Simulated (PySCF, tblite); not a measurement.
# C₅H₄BrNS+ (doublet): geometry, infrared bands and EPR parameters

Aim: predict the infrared bands and EPR parameters of C₅H₄BrNS+ (doublet) (`[SH+]c1cncc(Br)c1`).

The runs use tblite 0.8.0 and PySCF 2.14.0, with density-fitted response routines of our own; the level of theory stands in each step. All values are computed, except where a source is named. Atoms count from 0, in the outputs and in this text.

## (1) The starting structure

12 atoms, charge 1, multiplicity 2; geometry from: force field or distance geometry start.

Bonds of the start (Å): S0–C1 1.76, C1–C2 1.40, C2–N3 1.34, N3–C4 1.35, C4–C5 1.39, C5–Br6 1.89, C5–C7 1.38, C7–C1 1.41, S0–H8 1.35, C2–H9 1.10, C4–H10 1.08, C7–H11 1.08.

## (2) Optimising the geometry with GFN2-xTB

Job settings and geometry (Å):

```
{"job": {"kind": "relax", "xc": "GFN2-xTB", "basis": "xTB"}, "charge": 1, "multiplicity": 2}
S     -2.428200     1.031400    -0.843200
C     -0.911800     0.301800    -0.336700
C     -0.800400    -1.060100    -0.012900
N      0.333100    -1.661400     0.369200
C      1.437000    -0.891500     0.463700
C      1.438100     0.463900     0.156500
Br     3.030900     1.476900     0.288700
C      0.259400     1.071700    -0.235800
H     -3.243600     0.267700    -0.094200
H     -1.676000    -1.716700    -0.073000
H      2.337200    -1.407800     0.771000
H      0.225300     2.123300    -0.479300
```

On the command line:

```
$ OMP_NUM_THREADS=1 python probes_run.py task.json out
```

The driver reads the jobs from task.json and runs them one after another.

Standard output:

```text
step      E/eV     max force
  0    -611.75686    2.932
  1    -611.87601    0.739
  2    -611.89879    0.385
  3    -611.91909    0.457
  4    -611.92865    0.395
  5    -611.93743    0.213
  6    -611.94124    0.156
  7    -611.94465    0.138
  8    -611.94637    0.124
  9    -611.94760    0.139
 10    -611.94882    0.116
 11    -611.95066    0.128
 12    -611.95315    0.144
 13    -611.95628    0.208
 14    -611.95975    0.228
 15    -611.96315    0.164
 16    -611.96617    0.179
 17    -611.96847    0.126
 18    -611.96992    0.099
 19    -611.97079    0.069
 20    -611.97143    0.091
 21    -611.97203    0.088
 22    -611.97259    0.056
 23    -611.97302    0.053
 24    -611.97330    0.039
 25    -611.97351    0.031
 26    -611.97365    0.039
 27    -611.97374    0.025
 28    -611.97380    0.019
 29    -611.97386    0.028
 30    -611.97394    0.036
 31    -611.97404    0.032
 32    -611.97413    0.022
 33    -611.97419    0.020
 34    -611.97424    0.024
 35    -611.97431    0.033
 36    -611.97439    0.028
 37    -611.97445    0.016
 38    -611.97449    0.017
 39    -611.97453    0.016
 40    -611.97456    0.016
 41    -611.97458    0.013
 42    -611.97460    0.011
 43    -611.97461    0.014
 44    -611.97464    0.016
 45    -611.97466    0.015
 46    -611.97468    0.010
 47    -611.97470    0.011
 48    -611.97471    0.012
 49    -611.97472    0.011
 50    -611.97473    0.009
```

Relaxation path: (not every step is listed)

```
step  energy from step 0 (eV)  largest force (eV/Å)
   0                   0.0000                2.9321
   1                  -0.1191                0.7393
   2                  -0.1419                0.3847
   3                  -0.1622                0.4571
   4                  -0.1718                0.3946
   5                  -0.1806                0.2134
   6                  -0.1844                0.1560
   7                  -0.1878                0.1381
   8                  -0.1895                0.1240
  11                  -0.1938                0.1277
  14                  -0.2029                0.2280
  17                  -0.2116                0.1257
  20                  -0.2146                0.0909
  23                  -0.2162                0.0535
  26                  -0.2168                0.0386
  29                  -0.2170                0.0278
  32                  -0.2173                0.0221
  35                  -0.2174                0.0326
  38                  -0.2176                0.0170
  41                  -0.2177                0.0127
  44                  -0.2178                0.0162
  45                  -0.2178                0.0153
  46                  -0.2178                0.0098
  47                  -0.2178                0.0113
  48                  -0.2178                0.0116
  49                  -0.2179                0.0112
  50                  -0.2179                0.0090
```

Distances of close pairs at the start and the end, largest changes first:

```
  bond  before (Å)  after (Å)  change (Å)
 N3–C4       1.349      1.301      -0.048
 C2–N3       1.339      1.300      -0.039
 C4–C5       1.390      1.411      +0.022
 S0–C1       1.757      1.741      -0.016
 C2–H9       1.096      1.081      -0.015
 C1–C2       1.404      1.413      +0.009
C5–Br6       1.892      1.884      -0.009
 C1–C7       1.405      1.399      -0.006
```

The next job starts from the end point, and lists it.

## (3) Infrared spectrum with GFN2-xTB

Job settings and geometry (Å):

```
{"job": {"kind": "ir", "xc": "GFN2-xTB", "basis": "xTB"}, "charge": 1, "multiplicity": 2}
S     -2.421881     1.098931    -0.694582
C     -0.930329     0.339951    -0.213805
C     -0.826054    -1.050368     0.016728
N      0.315076    -1.562470     0.371754
C      1.427918    -0.895359     0.465688
C      1.464527     0.460060     0.073913
Br     3.089975     1.410241     0.129928
C      0.256730     1.080363    -0.209333
H     -3.240233     0.107040    -0.307189
H     -1.652522    -1.731984    -0.130711
H      2.290630    -1.398977     0.880106
H      0.227361     2.141888    -0.408526
```

Standard output:

```text
mode    cm-1     km/mol
  1     136.3      0.54
  2     153.0      0.80
  3     156.7      0.36
  4     278.1     29.97
  5     288.8     10.59
  6     327.1      4.97
  7     399.1      1.34
  8     427.4      0.12
  9     473.3      5.86
 10     591.8     49.55
 11     620.0     28.12
 12     749.0      1.75
 13     803.0     34.39
 14     852.5      6.37
 15     860.3     15.87
 16     865.0     19.26
 17     948.6     56.52
 18    1082.3     24.25
 19    1102.9      8.23
 20    1151.4     17.29
 21    1198.9      1.03
 22    1254.1     26.11
 23    1360.8      5.39
 24    1382.5     53.95
 25    1437.6     76.01
 26    1550.3     59.16
 27    2356.1     70.75
 28    3066.3     12.69
 29    3066.8     54.91
 30    3085.0      6.13
```

Which atoms move in the most intense modes:

```
cm⁻¹  km/mol                                 atoms
 592    49.5    N3 42 %, C7 15 %, C5 11 %, C2 10 %
 803    34.4  H9 29 %, H10 19 %, H11 16 %, C2 12 %
 949    56.5             C7 28 %, C2 23 %, C4 14 %
1382    54.0   C7 38 %, N3 16 %, C5 15 %, H11 11 %
1438    76.0    C4 28 %, C2 27 %, C1 16 %, C5 12 %
1550    59.2    N3 43 %, C2 16 %, C7 15 %, C4 13 %
2356    70.8                               H8 97 %
3067    54.9                              H10 86 %
```

## (4) g tensor and hyperfine couplings: B3LYP/def2-TZVP-core+pcH-1

Same as in step 3 but for these lines:

```diff
@@ -1,2 +1,2 @@
-{"job": {"kind": "ir", "xc": "GFN2-xTB", "basis": "xTB"}, "charge": 1, "multiplicity": 2}
+{"job": {"kind": "epr", "basis": "pcH-1"}, "charge": 1, "multiplicity": 2}
 S     -2.421881     1.098931    -0.694582
```

Level: UKS B3LYP, def2-TZVP-core on Br, pcH-1 on C H N S, non-relativistic, mean-field spin-orbit, GIAO.

Standard output:

```text
UKS, coarse grid
  cycle   1  E = -3219.70061629  |g| = 1.59e+00
  cycle   2  E = -3219.56557065  |g| = 8.01e-01
  cycle   3  E = -3219.40324128  |g| = 8.89e-01
  cycle   4  E = -3219.74745092  |g| = 2.15e-01
  cycle   5  E = -3219.75569254  |g| = 1.45e-01
  cycle   6  E = -3219.76854669  |g| = 4.97e-02
  cycle   7  E = -3219.76976561  |g| = 1.70e-02
  cycle   8  E = -3219.76994505  |g| = 9.93e-03
  cycle   9  E = -3219.77006696  |g| = 6.89e-03
  cycle  10  E = -3219.77011663  |g| = 4.10e-03
  cycle  11  E = -3219.77014908  |g| = 1.04e-03
  cycle  12  E = -3219.77015332  |g| = 1.02e-03
  cycle  13  E = -3219.77015077  |g| = 5.00e-04
UKS, final grid
  cycle   1  E = -3219.77017336  |g| = 7.17e-04
  cycle   2  E = -3219.77017151  |g| = 1.95e-03
  cycle   3  E = -3219.77017379  |g| = 1.77e-04
  cycle   4  E = -3219.77017382  |g| = 1.39e-04
  cycle   5  E = -3219.77017385  |g| = 7.43e-05
  cycle   6  E = -3219.77017387  |g| = 5.14e-05
  cycle   7  E = -3219.77017387  |g| = 2.85e-05
E = -3219.77017387 Eh   <S^2> = 0.7594 (exact 0.7500)
g shifts (ppm)      1          2          3
  rmc          -209       -209       -209
  gc            -18         47         48
  oz_so         981      19073      48384
  total         760      18919      48229
hyperfine (MHz)  atom isotope    a_iso     a_fc   dipolar eigenvalues
    0   33S      14.84      15.40    -38.18    -36.33     74.50
    1   13C      -2.01      -1.93    -10.84     -9.08     19.93
    2   13C      16.24      16.12    -20.79    -20.24     41.04
    3   14N      17.06      17.02     -9.41     -1.86     11.27
    4   13C      21.87      22.88    -21.82    -21.34     43.15
    5   13C      -0.19      -1.28     -5.87     -3.72      9.59
    6  79Br      19.76      -1.20    -74.95    -70.71    145.66
    7   13C      -2.97      -3.16     -3.60      1.45      2.15
    8    1H     -16.94     -16.98     -7.11     -1.13      8.24
    9    1H      -8.25      -8.26     -8.10     -3.82     11.92
   10    1H      -6.10      -5.97     -9.74     -3.81     13.55
   11    1H       3.41       3.33     -2.32     -0.36      2.68
```

It took 4.8 min on 1 thread of Arm Neoverse V2, shared host; peak memory 1.3 GiB.

Principal g values 2.00308, 2.02124, 2.05055; g(iso) = 2.02496, against 2.00232 for a free electron.

Hyperfine couplings, nucleus by nucleus at this fixed geometry (no averaging over rotations):

```
nuclei  isotope  a(iso) (MHz)  a(iso) (G, at g = 2.0023)  largest dipolar term (MHz)
    C4      13C          21.9                        7.8                        43.2
   Br6     79Br          19.8                        7.0                       145.7
    N3      14N          17.1                        6.1                        11.3
    H8       1H         -16.9                       -6.0                         8.2
    C2      13C          16.2                        5.8                        41.0
    S0      33S          14.8                        5.3                        74.5
    H9       1H          -8.3                       -2.9                        11.9
   H10       1H          -6.1                       -2.2                        13.5
   H11       1H           3.4                        1.2                         2.7
    C7      13C          -3.0                       -1.1                        -3.6
    C1      13C          -2.0                       -0.7                        19.9
    C5      13C          -0.2                       -0.1                         9.6
```

Mulliken spin populations:

```
atom  value (e)
  S0       0.38
  C1       0.06
  C2       0.23
  N3       0.02
  C4       0.25
  C5       0.02
 Br6       0.09
  C7      -0.02
  H8      -0.01
  H9      -0.01
 H10      -0.01
 H11       0.00
```

In first order the couplings over 0.8 MHz of 79Br, 14N, 1H give 192 distinct lines over 45.7 G.

The fields below are evaluated on a grid from the run's orbitals.

ELF in a plane through or near 12 of the atoms.

Values, 10 rows by 14 columns:
```
0.00 0.00 0.00 0.00 0.00 0.00 0.00 0.00 0.00 0.00 0.00 0.00 0.00 0.00
0.00 0.00 0.00 0.00 0.00 0.00 0.06 0.03 0.00 0.00 0.00 0.00 0.00 0.00
0.00 0.00 0.00 0.10 0.24 0.06 0.91 0.79 0.02 0.79 0.10 0.00 0.00 0.00
0.00 0.00 0.00 0.95 1.00 0.49 0.22 0.66 0.77 1.00 0.54 0.00 0.00 0.00
0.00 0.00 0.02 0.03 0.70 0.33 0.60 0.62 0.25 0.42 0.06 0.72 0.02 0.00
0.00 0.20 0.82 0.76 0.50 0.35 0.49 0.58 0.55 0.58 0.91 0.98 0.22 0.00
0.00 0.22 0.76 0.52 0.44 0.48 0.20 0.34 0.38 0.26 0.52 0.46 0.01 0.00
0.00 0.02 0.49 0.82 0.85 0.02 0.99 0.99 0.02 0.80 0.94 0.51 0.01 0.00
0.00 0.00 0.06 0.43 0.37 0.00 0.52 0.64 0.00 0.10 0.18 0.02 0.00 0.00
0.00 0.00 0.00 0.00 0.00 0.00 0.00 0.00 0.00 0.00 0.00 0.00 0.00 0.00
```
The map spans 11.7 Å across and 9.6 Å up, centred on the molecule. Atoms in the plane (x, y in Å): S0 (2.5, -1.2), C1 (0.9, -0.4), C2 (0.8, 1.0), N3 (-0.3, 1.6), C4 (-1.5, 1.0), C5 (-1.5, -0.4), Br6 (-3.1, -1.4), C7 (-0.3, -1.1), H8 (3.2, -0.2), H9 (1.7, 1.7), H10 (-2.4, 1.5), H11 (-0.2, -2.2).

log10 of the density (e/Å³) in the same plane.

Ten even steps from '0' (-4.0) to '9' (2.6):
```
0000000000000000000000000000
0000000000000000000000000000
0000000000112211000000000000
0000000111233332211100000000
0000012233344444333221000000
0000023444456654444421000000
0000123565567766666432100000
0001124566666666765432210000
0011233456766566765433321000
0123344456665456655455432100
0123455556765556765556542100
1234566666666666666766532100
1234569865566865556985432100
0134568765456665455665432100
0123455554445654345554321000
0012344443334543333443321000
0001233332223332222222110000
0000122221111111111111000000
0000000000000000000000000000
0000000000000000000000000000
```
The map spans 11.7 Å across and 9.6 Å up, centred on the molecule. Atoms in the plane (x, y in Å): S0 (2.5, -1.2), C1 (0.9, -0.4), C2 (0.8, 1.0), N3 (-0.3, 1.6), C4 (-1.5, 1.0), C5 (-1.5, -0.4), Br6 (-3.1, -1.4), C7 (-0.3, -1.1), H8 (3.2, -0.2), H9 (1.7, 1.7), H10 (-2.4, 1.5), H11 (-0.2, -2.2).

On the surface of density 0.002 e/bohr³ the electrostatic potential runs from 2.66 V near N3 to 6.09 V near H8.

The spin density lies nearest to S0 28 %; C2, C4 about 17 % each; N3 9 %; C1 8 %.

## (5) Outcome

| quantity | value |
| --- | --- |
| strongest single infrared mode (GFN2-xTB) | 1438 cm⁻¹, 76 km/mol |
| zero-point energy (GFN2-xTB) | 45.8 kcal/mol |
| g(iso) (B3LYP) | 2.02496 |
| ⟨S²⟩ | 0.759 (exact 0.75) |
| largest a(iso) | 13C on C4, 21.9 MHz |

In words: The optimisation took 50 steps and gained 0.218 eV; among the close pairs (by a distance rule), N3–C4 changed most, from 1.349 to 1.301 Å. All 30 modes are real, so the xTB geometry is a minimum. The strongest single mode, at 1438 cm⁻¹, is carried by C4, C2, C1, C5. GFN2-xTB is a fitted tight-binding method: band positions and strengths are rough. Its intensities can rank the bands wrongly. S0 carries the largest spin population, 0.38 e. The isotropic g lies 22.6 ppt above the free-electron value. The hyperfine terms hold no scalar relativity, which the heavier nuclei need. These values are for one conformer; the search (at its own cheap level) found 1 more, at 0.24 kcal/mol, and measured spectra average over such forms.
